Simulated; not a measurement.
Working through vertical energies of changing the electron count of CH6AlFOSi, SMILES O[SiH]([AlH2])CF

Computed with the DFT code, driven from Python.

Run as a notebook:

In [1]:
```python
import dft as az
```

In [2]:
```python
BASIS_SET = "def2-SVPD"
XC = "pbe0"


def single_point(molecule, charge=0, unpaired=0):
    calc = (
        molecule.calculation()
        .basis(gaussian=BASIS_SET)  # atom-centred Gaussian functions
        .functional(XC)
    )
    if charge:
        calc = calc.charge(charge)
    if unpaired:
        calc = calc.spin("collinear", total=unpaired)
    return calc.run().report["free_energy_ev"]
```

In [3]:
```python
mol = (
    az.Crystal.molecule()
    .atom("O", [-1.17, 1.3353, 0.9425])
    .atom("Si", [0.1874, 0.5984, 0.3353])
    .atom("Al", [0.3692, -1.5293, 1.3142])
    .atom("C", [0.1454, 0.4233, -1.5213])
    .atom("F", [-0.0438, 1.6522, -2.1188])
    .atom("H", [-1.9661, 0.8045, 0.6607])
    .atom("H", [1.3998, 1.4125, 0.6722])
    .atom("H", [0.4539, -2.8196, 0.4025])
    .atom("H", [0.5312, -1.6475, 2.9566])
    .atom("H", [-0.8166, -0.198, -1.747])
    .atom("H", [0.9748, -0.0887, -1.8765])
)
```

In [4]:
```python
# total-energy differences at one geometry
parent = single_point(mol, 0, 0)
cation = single_point(mol, 1, 1)
print(f"E(N)   = {parent:.5f} eV")
print(f"E(N-1) = {cation:.5f} eV  (1 unpaired)")
print(f"vertical ionisation energy {cation - parent:.3f} eV")
anion = single_point(mol, -1, 1)
print(f"E(N+1) = {anion:.5f} eV  (1 unpaired)")
print(f"vertical electron affinity {parent - anion:.3f} eV" + ("" if anion < parent else " (unbound in this basis)"))
print(f"fundamental gap IP - EA = {cation + anion - 2 * parent:.3f} eV")
```
```text
E(N)   = -20351.81424 eV
E(N-1) = -20342.63596 eV  (1 unpaired)
vertical ionisation energy 9.178 eV
E(N+1) = -20352.72435 eV  (1 unpaired)
vertical electron affinity 0.910 eV
fundamental gap IP - EA = 8.268 eV
```

At this unrelaxed geometry removing an electron costs 9.18 eV and adding one releases 0.91 eV.

Notes:
- Total energies depend on the basis set; only differences at equal settings carry meaning.
- The geometry is a force-field or estimated start, not a minimum of this method, and the basis set is short of its limit. All parts are taken at fixed geometry, without zero-point energy. At an unrelaxed start these energies can be a whole eV from those at the minimum, and a small affinity can change sign.
- Timing: 15 s on 1 thread of AMD EPYC 9R45 96-Core Processor (Zen 5) (shared host), peak memory 0.58 GiB.

(Lines on the test bed's own set-up are left out of the output.)
